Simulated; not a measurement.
# BeNiO3: from a guess to a relaxed structure

Aim: relax a trial structure of BeNiO3 and see where it ends.

Program: an electronic-structure code. Level of theory: DFT PBE, scalar-relativistic, plane waves, PAW. These are calculated values, not measurements.

### Step 1. Starting point

It takes space group Pm-3m (No. 221, cubic). Conventional cell: a = 3.766 Å, b = 3.766 Å, c = 3.766 Å, α = 90.00°, β = 90.00°, γ = 90.00°. Be (site symmetry m-3m) is surrounded by 6 O at 1.88 Å. Ni (site symmetry m-3m) has 12 O at 2.66 Å as nearest neighbours. O (site symmetry 4/mmm) has 2 Be at 1.88 Å and 4 Ni at 2.66 Å as nearest neighbours.

Structure file:

```cif
data_structure
_symmetry_space_group_name_H-M 'P 1'
_symmetry_Int_Tables_number 1
_cell_length_a 3.7662
_cell_length_b 3.7662
_cell_length_c 3.7662
_cell_angle_alpha 90.000
_cell_angle_beta 90.000
_cell_angle_gamma 90.000
_cell_volume 53.42
loop_
_atom_site_label
_atom_site_type_symbol
_atom_site_fract_x
_atom_site_fract_y
_atom_site_fract_z
_atom_site_occupancy
Be1 Be 0.50000 0.50000 0.50000 1
Ni1 Ni 0.00000 0.00000 0.00000 1
O1 O 0.00000 0.50000 0.50000 1
O2 O 0.50000 0.00000 0.50000 1
O3 O 0.50000 0.50000 0.00000 1
```

Recipe of the guess: random cell by space group and Wyckoff sites (Pm-3m, No. 221). Its size is a rough estimate.

### Step 2. The guess as it stands, on a coarse mesh

File input.yaml:

```yaml
crystal:
  lattice:
    - [3.7662391, 0.0, 0.0]
    - [0.0, 3.7662391, 0.0]
    - [0.0, 0.0, 3.7662391]
  atoms:
    - { symbol: Be, position: [0.5, 0.5, 0.5] }
    - { symbol: Ni, position: [0.0, 0.0, 0.0], spin: 2.0 }
    - { symbol: O, position: [0.0, 0.5, 0.5] }
    - { symbol: O, position: [0.5, 0.0, 0.5] }
    - { symbol: O, position: [0.5, 0.5, 0.0] }
basis:
  ecutwfc: 420
kpoints:
  mp_grid: { grid: [4, 4, 4] }
hamiltonian:
  xc: pbe
scf:
  occupations: { method: gaussian, width: 0.1 }
  lower_state_search: "off"
output:
  forces: true
  stress: true
  eigenvalues: true
  populations: true
magnetization:
  spin_polarized: true
```

Command:

```console
> dft run input.yaml --threads 1 --pin off --max-ram 2048MiB --backend cpu --events-out ev --progress --plain --runs-dir out
```

Output (excerpt; [...] marks lines left out):

```text
[...]
SCF converged after 25 iterations
Magnetization: 4.0000 μB (21.0000 up, 17.0000 down)
Absolute magnetization: 4.1767 μB (∫|ρ↑−ρ↓|, with the PAW one-centre terms)
Spin contamination: 0.0216 ħ² per cell (⟨S²⟩ above its minimum at these occupations)
Per-site moments (μB) at R_I (Å): [(-0.017870695678077916, 0.776786814375), (1.5297493573171053, 1.098542447961717), (0.7518489737145394, 0.776786814375), (0.7518489737145392, 0.776786814375), (0.7518489737145394, 0.776786814375)]
Free energy (F): -7628.588891 eV
[...]
E sigma→0 (E₀):  -7628.578135 eV
Entropy (-TS):   -0.021511 eV (-4.302 meV/atom)
Fermi energy:    5.512234 eV
[...]
--- Forces (eV/Å), atoms counted from 1 ---
  atom   1  Be    -0.00000000     0.00000000    -0.00000000
  atom   2  Ni    -0.00000000    -0.00000000     0.00000000
  atom   3  O      0.00000000    -0.00000000    -0.00000000
  atom   4  O      0.00000000    -0.00000000    -0.00000000
  atom   5  O      0.00000000     0.00000000    -0.00000000
[...]
--- Stress (GPa, compression-positive) ---
      -23.507401       0.000000       0.000000
        0.000000     -23.507401       0.000000
        0.000000       0.000000     -23.507401
  P = ⅓ Tr σ = -23.5074 GPa (-235.074 kbar)
--- Band table (eV; the first three rows and the last of 20) ---
  k-point 0 ↑: bands = ["-98.3135", "-58.6957", "-58.6957", "-58.6957", "-12.9910", "-10.9241", "-10.9241", "0.7344", "0.7344", "0.7344", "3.5207", "3.5207", "3.5207", "3.7556", "3.7556", "3.9174", "3.9174", "3.9174", "4.4913", "4.4913", "4.4913", "7.3708", "14.3993", "17.8751", "17.8751"]
[...]
--- Löwdin populations: 5 sites ---
  site symbol       q [e]    m [muB]
     0     Be      0.4557    -0.0239
     1     Ni     16.9302     1.4387
     2      O      6.7714     0.8807
     3      O      6.7714     0.8807
     4      O      6.7714     0.8807
  spilling = 0.007896 (of n_electrons = 38.000000)
```

It took 4.3 s on 1 thread of AMD EPYC 7R43 (Zen 3), shared host; peak memory 0.33 GiB.

Site by site:

| atom | moment in the atom's sphere (μB) | Löwdin electrons |
| --- | --- | --- |
| Be1 | -0.02 | 0.46 |
| Ni2 | 1.53 | 16.93 |
| O3 | 0.75 | 6.77 |
| O4 | 0.75 | 6.77 |
| O5 | 0.75 | 6.77 |

The Löwdin counts miss 0.30 of the 38 electrons, which the atomic orbitals do not span, so they are no charges.

From the probe: pressure -23.5 GPa, largest force 0.00 eV/Å, gap on this mesh none (metal). A guess like this is first relaxed loosely on the coarse mesh.

### Step 3. A loose first relaxation

Changes to input.yaml since step 2:

```diff
@@ -27 +27,6 @@
   spin_polarized: true
+relax:
+  adjacent_minimum: "off"
+  f_tol: 0.04
+  max_steps: 70
+  cell: { stress_tol: 0.4 }
```

Command:

```console
> dft run input.yaml --threads 1 --pin off --max-ram 2048MiB --backend cpu --events-out ev --progress --plain --runs-dir out
```

Output:

```text
Warning: RAYON_NUM_THREADS=1 ignored (pool sized by the plan → 1); use --threads N
Engine: dft, x86_64-unknown-linux-gnu
Pseudopotentials: kind: paw
Pseudopotential: Be, paw, valence charge 2, recommended cutoff 420 eV (normal), Be.paw
Pseudopotential: Ni, paw, valence charge 18, recommended cutoff 420 eV (normal), Ni.paw
Pseudopotential: O, paw, valence charge 6, recommended cutoff 420 eV (normal), O.paw
Functional definition: PBE
  parameter kappa = 0.804
  parameter beta = 0.06672455060314922
  exchange = pbe_x(kappa = kappa, mu = beta*pi^2/3)
  correlation = pbe_c(beta = beta)
Crystal: 5 atoms, lattice volume = 53.422 Å³
Basis set: ecut = 420 eV, 1021 PW (Γ), exchange–correlation on 54×54×54 points (8 copies of the dense FFT grid, shifted against one another)
Bands: 25, of which v1, the nominal top of the filled ones, is band 19 counted from 1 (18 counted from 0)
Symmetry: 48 space group operations
Space group: Pm-3m (ITA 221), of the structure as read, at distance tolerance 3.8e-5 Å
Magnetic group: BNS 221.92 (UNI 1594), of the structure as read, at distance tolerance 3.8e-5 Å
k-points: 10 of 64
Non-local potential: Be, projectors of the file, l = 0: 2, l = 1: 2, l = 2: 1
Non-local potential: Ni, projectors of the file, l = 0: 3, l = 1: 2, l = 2: 3, l = 3: 1
Non-local potential: O, projectors of the file, l = 0: 2, l = 1: 2, l = 2: 1
PAW form: soft (Blöchl's): semilocal exchange-correlation on the pseudo side does not see the compensation charge
PAW one-centre angular grid: Be, 110 points (default); XC on 64 Gauss nodes
PAW one-centre angular grid: Ni, 590 points (default); XC on 64 Gauss nodes
PAW one-centre angular grid: O, 110 points (default); XC on 64 Gauss nodes
Initial density: superposition of atomic densities (chi_scale 0.1, normalization cell, long waves kept (reshape's long-wave potential 0.07 eV rms))
Starting moments: Σ|m| = 2 μB on 1 of 5 sites
Initial wavefunctions: pseudopotential atomic-orbital guess
Functional: x = pbe(κ = 0.804, μ = 0.2195149727645171), c = pbe(β = 0.06672455060314922)
SCF iter   1: F=—  HF=-7644.226690 eV  |F-HF|=—  |Δ(HF+E_count)|=         —  Δρ=3.35e-1 (↑1.04e-1 ↓3.35e-1)  dr2=7.89e1  dr2_m=7.74e0  M=0.027 μB ∫|m|=0.091 μB  β_m=0.30  ethr=3.10e-3  ⟨swp⟩=5.0  Hψ=2047  notcnv=0
preconditioner: auto → Kerker (q_TF=auto, 2.578 Å⁻¹)  [metal: Δε(μ)=0.046 eV  Ē_g=12.398 eV  σ=0.100 eV  W_gap=0.25  n_scr=18 (ndim 8)  ℏωp=27.8 eV  f_vac=0.000  D(μ)=4.80/eV (n_scr^D=56)]
spin=Collinear: Kerker preconditioning applied to the charge; magnetization (m = ρ↑ − ρ↓) channel mixes plain (no charge-response kernel on spin).
SCF iter   2: F=—  HF=-7628.808809 eV  |F-HF|=—  |Δ(HF+E_count)|=    1.54e1  Δρ=5.89e-2 (↑5.89e-2 ↓3.92e-2)  dr2=1.71e0  dr2_m=2.09e-1  M=2.276 μB ∫|m|=2.277 μB  β_m=0.30  ethr=3.10e-3  ⟨swp⟩=3.6  Hψ=1449  notcnv=0  defer=10
SCF iter   3: F=—  HF=-7629.042266 eV  |F-HF|=—  |Δ(HF+E_count)|=   2.33e-1  Δρ=1.92e-1 (↑3.34e-2 ↓1.92e-1)  dr2=1.99e1  dr2_m=5.07e0  M=0.684 μB ∫|m|=0.732 μB  β_m=0.30  ethr=3.10e-3  ⟨swp⟩=2.1  Hψ=1136  notcnv=0  defer=6
SCF iter   4: F=—  HF=-7632.026246 eV  |F-HF|=—  |Δ(HF+E_count)|=    2.98e0  Δρ=2.96e-1 (↑9.69e-2 ↓2.96e-1)  dr2=6.56e1  dr2_m=6.59e0  M=4.000 μB ∫|m|=4.006 μB  β_m=0.30  ethr=3.10e-3  ⟨swp⟩=3.1  Hψ=1135  notcnv=0  defer=11
SCF iter   5: F=—  HF=-7631.985198 eV  |F-HF|=—  |Δ(HF+E_count)|=   4.10e-2  Δρ=2.56e-1 (↑1.01e-1 ↓2.56e-1)  dr2=6.18e1  dr2_m=3.64e0  M=4.000 μB ∫|m|=4.010 μB  β_m=0.30  ethr=3.10e-3  ⟨swp⟩=2.4  Hψ=1143  notcnv=0
SCF iter   6: F=—  HF=-7628.221790 eV  |F-HF|=—  |Δ(HF+E_count)|=    3.76e0  Δρ=1.00e-1 (↑8.94e-2 ↓1.00e-1)  dr2=1.78e1  dr2_m=2.47e-1  M=3.751 μB ∫|m|=3.755 μB  β_m=0.30  ethr=3.10e-3  ⟨swp⟩=2.5  Hψ=820  notcnv=0  defer=4
SCF iter   7: F=—  HF=-7628.310742 eV  |F-HF|=—  |Δ(HF+E_count)|=   8.90e-2  Δρ=1.03e-1 (↑9.21e-2 ↓1.03e-1)  dr2=1.91e1  dr2_m=2.17e-1  M=3.891 μB ∫|m|=3.900 μB  β_m=0.30  ethr=3.10e-3  ⟨swp⟩=1.0  Hψ=626  notcnv=0  defer=4
SCF iter   8: F=—  HF=-7629.213739 eV  |F-HF|=—  |Δ(HF+E_count)|=   9.03e-1  Δρ=2.86e-1 (↑6.21e-2 ↓2.86e-1)  dr2=2.99e1  dr2_m=1.37e1  M=1.495 μB ∫|m|=1.587 μB  β_m=0.30  ethr=3.10e-3  ⟨swp⟩=3.0  Hψ=876  notcnv=0  defer=4
SCF iter   9: F=—  HF=-7627.959670 eV  |F-HF|=—  |Δ(HF+E_count)|=    1.25e0  Δρ=7.76e-2 (↑7.76e-2 ↓3.29e-2)  dr2=1.08e0  dr2_m=1.47e0  M=3.613 μB ∫|m|=3.643 μB  β_m=0.30  ethr=3.10e-3  ⟨swp⟩=2.8  Hψ=927  notcnv=0  defer=12
Mixer restart at iter 9: flushing history
spin-set hold released at iteration 9 (the charge has settled, or the pull on large starting moments outlasts its swing): the magnetisation degrees of freedom join the quasi-Newton model from the next iteration; the mixer history was flushed
SCF iter  10: F=—  HF=-7628.581548 eV  |F-HF|=—  |Δ(HF+E_count)|=   6.22e-1  Δρ=1.96e-1 (↑4.74e-2 ↓1.96e-1)  dr2=1.12e1  dr2_m=7.23e0  M=3.212 μB ∫|m|=3.272 μB  β_m=0.65  ethr=2.84e-3  ⟨swp⟩=2.0  Hψ=786  notcnv=0  defer=21  recentre
SCF iter  11: F=—  HF=-7629.319878 eV  |F-HF|=—  |Δ(HF+E_count)|=   7.38e-1  Δρ=2.19e-1 (↑2.14e-2 ↓2.19e-1)  dr2=1.95e1  dr2_m=7.00e0  M=3.284 μB ∫|m|=3.373 μB  β_m=0.82  ethr=2.84e-3  ⟨swp⟩=1.4  Hψ=577  notcnv=0  defer=18
SCF iter  12: F=—  HF=-7629.137118 eV  |F-HF|=—  |Δ(HF+E_count)|=   1.83e-1  Δρ=1.46e-1 (↑2.65e-3 ↓1.46e-1)  dr2=1.17e1  dr2_m=2.65e0  M=3.936 μB ∫|m|=4.053 μB  β_m=0.91  ethr=2.84e-3  ⟨swp⟩=2.0  Hψ=784  notcnv=0  defer=18
SCF iter  13: F=—  HF=-7629.091561 eV  |F-HF|=—  |Δ(HF+E_count)|=   4.56e-2  Δρ=1.33e-1 (↑1.54e-2 ↓1.33e-1)  dr2=1.07e1  dr2_m=1.76e0  M=4.000 μB ∫|m|=4.192 μB  β_m=0.66  ethr=2.84e-3  ⟨swp⟩=1.9  Hψ=680  notcnv=0  defer=18
SCF iter  14: F=—  HF=-7628.584300 eV  |F-HF|=—  |Δ(HF+E_count)|=   5.07e-1  Δρ=3.06e-2 (↑1.23e-2 ↓3.06e-2)  dr2=7.01e-1  dr2_m=1.34e-1  M=4.000 μB ∫|m|=4.212 μB  β_m=0.48  ethr=2.84e-3  ⟨swp⟩=2.0  Hψ=695  notcnv=0  defer=18
SCF iter  15: F=—  HF=-7628.588603 eV  |F-HF|=—  |Δ(HF+E_count)|=   4.30e-3  Δρ=2.61e-2 (↑8.42e-3 ↓2.61e-2)  dr2=4.87e-1  dr2_m=9.40e-2  M=4.000 μB ∫|m|=4.199 μB  β_m=0.54  ethr=1.85e-3  ⟨swp⟩=1.1  Hψ=662  notcnv=0  defer=22
SCF iter  16: F=—  HF=-7628.587925 eV  |F-HF|=—  |Δ(HF+E_count)|=   6.78e-4  Δρ=1.17e-2 (↑4.58e-3 ↓1.17e-2)  dr2=7.36e-2  dr2_m=2.00e-2  M=4.000 μB ∫|m|=4.164 μB  β_m=0.77  ethr=1.28e-3  ⟨swp⟩=1.5  Hψ=517  notcnv=0  defer=22
SCF iter  17: F=—  HF=-7628.588229 eV  |F-HF|=—  |Δ(HF+E_count)|=   3.04e-4  Δρ=4.67e-3 (↑2.32e-3 ↓4.67e-3)  dr2=1.18e-2  dr2_m=3.60e-3  M=4.000 μB ∫|m|=4.169 μB  β_m=0.89  ethr=1.94e-4  ⟨swp⟩=1.0  Hψ=485  notcnv=0  defer=22
SCF iter  18: F=—  HF=-7628.588805 eV  |F-HF|=—  |Δ(HF+E_count)|=   5.75e-4  Δρ=1.36e-3 (↑1.18e-4 ↓1.36e-3)  dr2=9.49e-4  dr2_m=2.23e-4  M=4.000 μB ∫|m|=4.176 μB  β_m=0.77  ethr=3.10e-5  ⟨swp⟩=1.0  Hψ=475  notcnv=0  defer=22
SCF iter  19: F=—  HF=-7628.588825 eV  |F-HF|=—  |Δ(HF+E_count)|=   2.01e-5  Δρ=1.33e-3 (↑5.42e-5 ↓1.33e-3)  dr2=9.98e-4  dr2_m=2.00e-4  M=4.000 μB ∫|m|=4.176 μB  β_m=0.77  ethr=2.50e-6  ⟨swp⟩=1.0  Hψ=475  notcnv=0  defer=22
SCF iter  20: F=—  HF=-7628.588806 eV  |F-HF|=—  |Δ(HF+E_count)|=   1.88e-5  Δρ=6.57e-4 (↑2.46e-5 ↓6.57e-4)  dr2=2.29e-4  dr2_m=5.55e-5  M=4.000 μB ∫|m|=4.176 μB  β_m=0.89  ethr=2.50e-6  ⟨swp⟩=1.0  Hψ=475  notcnv=0  defer=22
SCF iter  21: F=—  HF=-7628.588805 eV  |F-HF|=—  |Δ(HF+E_count)|=   1.03e-6  Δρ=4.63e-4 (↑4.03e-6 ↓4.63e-4)  dr2=1.19e-4  dr2_m=2.60e-5  M=4.000 μB ∫|m|=4.176 μB  β_m=0.49  ethr=6.03e-7  ⟨swp⟩=1.0  Hψ=475  notcnv=0  defer=22
SCF iter  22: F=—  HF=-7628.588799 eV  |F-HF|=—  |Δ(HF+E_count)|=   5.64e-6  Δρ=3.40e-5 (↑1.71e-6 ↓3.40e-5)  dr2=6.64e-7  dr2_m=1.40e-7  M=4.000 μB ∫|m|=4.176 μB  β_m=0.75  ethr=3.13e-7  ⟨swp⟩=1.0  Hψ=475  notcnv=0  defer=22
SCF iter  23: F=—  HF=-7628.588891 eV  |F-HF|=—  |Δ(HF+E_count)|=   9.14e-5  Δρ=1.03e-5 (↑3.34e-6 ↓1.03e-5)  dr2=6.48e-8  dr2_m=9.10e-9  M=4.000 μB ∫|m|=4.176 μB  β_m=0.87  ethr=2.63e-10  ⟨swp⟩=4.2  Hψ=2049  notcnv=0
SCF iter  24: F=—  HF=-7628.588891 eV  |F-HF|=—  |Δ(HF+E_count)|=   9.12e-9  Δρ=1.76e-5 (↑3.02e-6 ↓1.76e-5)  dr2=1.69e-7  dr2_m=3.38e-8  M=4.000 μB ∫|m|=4.176 μB  β_m=0.65  ethr=1.71e-10  ⟨swp⟩=2.0  Hψ=760  notcnv=0  recentre
SCF iter  25: F=-7628.588891 eV  HF=-7628.588891 eV  |F-HF|=6.58e-9  |Δ(HF+E_count)|=   4.61e-9  Δρ=4.22e-6 (↑1.09e-6 ↓4.22e-6)  dr2=8.39e-9  dr2_m=1.68e-9  M=4.000 μB ∫|m|=4.176 μB  ethr=1.71e-10  ⟨swp⟩=2.0  Hψ=1460  notcnv=0
SCF 1 converged in 25 iterations: F = -7628.588891 eV  dr2 = 8.39e-9
relax step   1: F+E_penalty+E_count = -7628.58889064 eV  Δ(F+E_penalty+E_count) = +0.000e0 eV  max|allowed force component| = 1.084e-28 eV/Å  Δτ_max = 0.0000 Å  P = -23.507 GPa  Ω = 53.422 Å³  (25 SCF iters, dr2 threshold 1.00e-7 eV, accepted)
[... 21 lines left out ...]
relax step   2: F+E_penalty+E_count = -7629.50436232 eV  Δ(F+E_penalty+E_count) = -9.155e-1 eV  max|allowed force component| = 2.669e-30 eV/Å  Δτ_max = 0.0000 Å  P = -12.744 GPa  Ω = 45.984 Å³  energy of the carried Pulay correction = +3.673e-2 eV  (13 SCF iters, dr2 threshold 5.00e-7 eV, accepted)
[... 15 lines left out ...]
relax step   3: F+E_penalty+E_count = -7629.67572403 eV  Δ(F+E_penalty+E_count) = -1.714e-1 eV  max|allowed force component| = 8.625e-30 eV/Å  Δτ_max = 0.0000 Å  P = +8.879 GPa  Ω = 39.507 Å³  energy of the carried Pulay correction = +7.353e-2 eV  (10 SCF iters, dr2 threshold 5.00e-7 eV, accepted)
[... 18 lines left out ...]
relax step   4: F+E_penalty+E_count = -7629.71800123 eV  Δ(F+E_penalty+E_count) = -4.228e-2 eV  max|allowed force component| = 6.041e-30 eV/Å  Δτ_max = 0.0000 Å  P = -0.338 GPa  Ω = 41.683 Å³  energy of the carried Pulay correction = +6.061e-2 eV  (11 SCF iters, dr2 threshold 5.00e-7 eV, accepted)
[... 15 lines left out ...]
relax step   5: F+E_penalty+E_count = -7629.69791558 eV  Δ(F+E_penalty+E_count) = +2.009e-2 eV  max|allowed force component| = 3.313e-30 eV/Å  Δτ_max = 0.0000 Å  P = -1.273 GPa  Ω = 41.683 Å³  stress off target by 1.27e0 GPa  SCF on the basis re-selected at this cell (its energy is not comparable with the rows above)  (9 SCF iters)
[... 14 lines left out ...]
relax step   6: F+E_penalty+E_count = -7629.70112771 eV  Δ(F+E_penalty+E_count) = -3.212e-3 eV  max|allowed force component| = 5.910e-30 eV/Å  Δτ_max = 0.0000 Å  P = +0.040 GPa  Ω = 41.347 Å³  energy of the carried Pulay correction = +1.914e-3 eV  (8 SCF iters, dr2 threshold 5.00e-7 eV, accepted)
[... 12 lines left out ...]
relax step   7: F+E_penalty+E_count = -7629.69981254 eV  Δ(F+E_penalty+E_count) = +1.315e-3 eV  max|allowed force component| = 2.215e-30 eV/Å  Δτ_max = 0.0000 Å  P = -0.025 GPa  Ω = 41.347 Å³  stress off target by 2.49e-2 GPa  SCF on the basis re-selected at this cell (its energy is not comparable with the rows above)  (8 SCF iters)
basis re-selected at this cell: Δ(F+E_penalty+E_count) = +1.315e-3 eV, ΔP = -0.065 GPa vs the last step (what re-selecting the basis moved, of the pressure what is left beyond the Pulay correction that the steps carried, after the strain that the cell walked since its last selection, with what the two solves' SCF thresholds leave and, on support functions, any second-order correction that the steps lacked; it is no measure of the basis error at this ecutwfc). This SCF's stress stands 2.49e-2 GPa from its target on what of the cell is left free (relax.cell.stress_tol is 4.00e-1 GPa) and its largest allowed force component is 2.22e-30 eV/Å (relax.f_tol is 4.00e-2 eV/Å): within both
SCF converged after 8 iterations
Magnetization: 3.9040 μB (20.9520 up, 17.0480 down)
Absolute magnetization: 4.0047 μB (∫|ρ↑−ρ↓|, with the PAW one-centre terms)
Spin contamination: 0.0133 ħ² per cell (⟨S²⟩ above its minimum at these occupations)
Per-site moments (μB) at R_I (Å): [(-0.010663827299570935, 0.7131977185226647), (1.6133765788237178, 1.0086138861883016), (0.6658614899506151, 0.7131977185226647), (0.6658614899506148, 0.7131977185226647), (0.6658614899506157, 0.7131977185226647)]
Free energy (F): -7629.699813 eV
Harris-Foulkes:  -7629.699813 eV  (|F-HF|=4.67e-10)
Internal energy: -7629.682174 eV  (E = F + TS)
E sigma→0 (E₀):  -7629.690993 eV
Entropy (-TS):   -0.017639 eV (-3.528 meV/atom)
Fermi energy:    8.944509 eV
--- Per-component energies (eV) ---
  E_band       = -412.267575
  E_kinetic    = 817.021084
  E_local      = -5014.479623  (includes V_loc(G=0)·N_el)
  E_nonlocal   = 796.124786
  E_hartree    = 2018.594420
  E_xc         = -320.088090
  E_vxc        = -404.845653  (∫ρ·V_xc dr)
  E_paw        = -2168.620965  (= ΣΔE_a)
  E_vpaw       = -643.285980  (= ΣTr[D̂ρ^β])
  E_aug_tail   = 0.007535  (compensation charges beyond the density's cutoff)
  E_ewald      = -3758.241322
  E_smearing   = -0.017639  (= −TS)
  E_closure    = 0.000000  (closes the sum)
  Σ components = -7629.699813   (vs F -7629.699813, Δ=0.00e0)
--- Forces (eV/Å), atoms counted from 1 ---
  atom   1  Be     0.00000000     0.00000000    -0.00000000
  atom   2  Ni    -0.00000000     0.00000000    -0.00000000
  atom   3  O      0.00000000     0.00000000    -0.00000000
  atom   4  O      0.00000000    -0.00000000    -0.00000000
  atom   5  O     -0.00000000    -0.00000000    -0.00000000
  max |Σ_I F_I| component: 2.73e-30 eV/Å
--- Stress (GPa, compression-positive) ---
       -0.024884       0.000000      -0.000000
        0.000000      -0.024884       0.000000
       -0.000000       0.000000      -0.024884
  P = ⅓ Tr σ = -0.0249 GPa (-0.249 kbar)
--- Band table (eV; the first three rows and the last of 20) ---
  k-point 0 ↑: bands = ["-95.1795", "-55.5507", "-55.5507", "-55.5507", "-11.1042", "-7.6793", "-7.6793", "2.7687", "2.7687", "2.7687", "6.6906", "6.6906", "6.6906", "6.8653", "6.8653", "7.2039", "7.2039", "7.2039", "7.9833", "7.9833", "7.9833", "11.7785", "21.1301", "23.2667", "23.2667"]
  k-point 1 ↑: bands = ["-95.1795", "-55.5515", "-55.5507", "-55.5507", "-10.7433", "-8.2916", "-7.6319", "3.0078", "3.0078", "3.4652", "5.7888", "6.2046", "6.2046", "6.7008", "6.8437", "7.0613", "7.2196", "7.2196", "8.1005", "8.1392", "8.1392", "13.2944", "20.0345", "21.8542", "22.6390"]
  k-point 2 ↑: bands = ["-95.1795", "-55.5523", "-55.5506", "-55.5506", "-10.0596", "-9.2054", "-7.5836", "3.2882", "3.2882", "4.5382", "5.2392", "5.6787", "6.1298", "6.1298", "6.5563", "6.5563", "6.7111", "7.1321", "8.4712", "8.5361", "8.5361", "15.4401", "17.3708", "21.8485", "21.8485"]
  k-point 9 ↓: bands = ["-93.1976", "-53.6211", "-53.6211", "-53.6211", "-7.6561", "-7.6561", "-7.6561", "1.8501", "4.3477", "4.3477", "4.3477", "8.5169", "8.5169", "8.7499", "8.7499", "8.7499", "9.0441", "9.0441", "10.3427", "10.3427", "10.3427", "13.0252", "21.4447", "21.4447", "21.4447"]
--- Relaxed structure (5 steps of the walk, 5 accepted, 2 SCFs on fresh bases) ---
  F+E_penalty+E_count = -7629.69981254 eV   max|allowed force component| = 2.215e-30 eV/Å   (the final SCF, on the basis selected at the relaxed cell)
  cell:  # Å, volume = 41.3474 Å³
    - [3.457928332231101, 9.62964972193618e-34, -1.1876567990387953e-33]
    - [1.925929944387236e-33, 3.457928332231101, 2.5679065925163143e-34]
    - [-1.701238117542058e-33, 2.5679065925163143e-34, 3.457928332231101]
  atoms:
    - { symbol: Be, position: [0.5, 0.5, 0.5] }
    - { symbol: Ni, position: [9.272786121894233e-34, 1.2272805161332294e-34, 1.9091030250963286e-34] }
    - { symbol: O, position: [-2.4818339326249016e-33, 0.5, 0.5] }
    - { symbol: O, position: [0.5, -4.227299555569919e-34, 0.5] }
    - { symbol: O, position: [0.5, 0.5, -2.181832028681372e-34] }
--- Löwdin populations: 5 sites ---
  site symbol       q [e]    m [muB]
     0     Be      0.4381    -0.0182
     1     Ni     16.8494     1.5158
     2      O      6.8040     0.8156
     3      O      6.8040     0.8156
     4      O      6.8040     0.8156
  spilling = 0.007904 (of n_electrons = 38.000000)
```

Wall time 18 s (1 thread of AMD EPYC 7R43 (Zen 3), shared host); peak memory 0.37 GiB.

Relaxation path:

```
step  E - E(step 1) (eV/cell)  largest force component (eV/Å)  pressure (GPa)  volume (Å³)
   1                   0.0000                          0.0000          -23.51        53.42
   2                  -0.9155                          0.0000          -12.74        45.98
   3                  -1.0868                          0.0000            8.88        39.51
   4                  -1.1291                          0.0000           -0.34        41.68
   5                  -1.1090                          0.0000           -1.27        41.68
   6                  -1.1122                          0.0000            0.04        41.35
   7                  -1.1109                          0.0000           -0.02        41.35
```

Step 1 is the start. Steps 5, 7 each repeat the geometry before them on a plane-wave basis chosen anew, so the energy can jump there without any move.

|  | before | after | change |
| --- | --- | --- | --- |
| a (Å) | 3.766 | 3.458 | -8.2 % |
| b (Å) | 3.766 | 3.458 | -8.2 % |
| c (Å) | 3.766 | 3.458 | -8.2 % |
| volume (Å³/atom) | 10.68 | 8.27 | -22.6 % |
| shortest distance (Å) | 1.883 | 1.729 | -8.2 % |
| space group (0.01 Å) | Pm-3m | Pm-3m | same |

The run keeps the 48 symmetry operations of the start, so it could not have lowered the symmetry.

Site by site:

| atom | moment in the atom's sphere (μB) | Löwdin electrons |
| --- | --- | --- |
| Be1 | -0.01 | 0.44 |
| Ni2 | 1.61 | 16.85 |
| O3 | 0.67 | 6.80 |
| O4 | 0.67 | 6.80 |
| O5 | 0.67 | 6.80 |

The Löwdin counts miss 0.30 of the 38 electrons, which the atomic orbitals do not span, so they are no charges.

(Continued in part 2 of 2.)
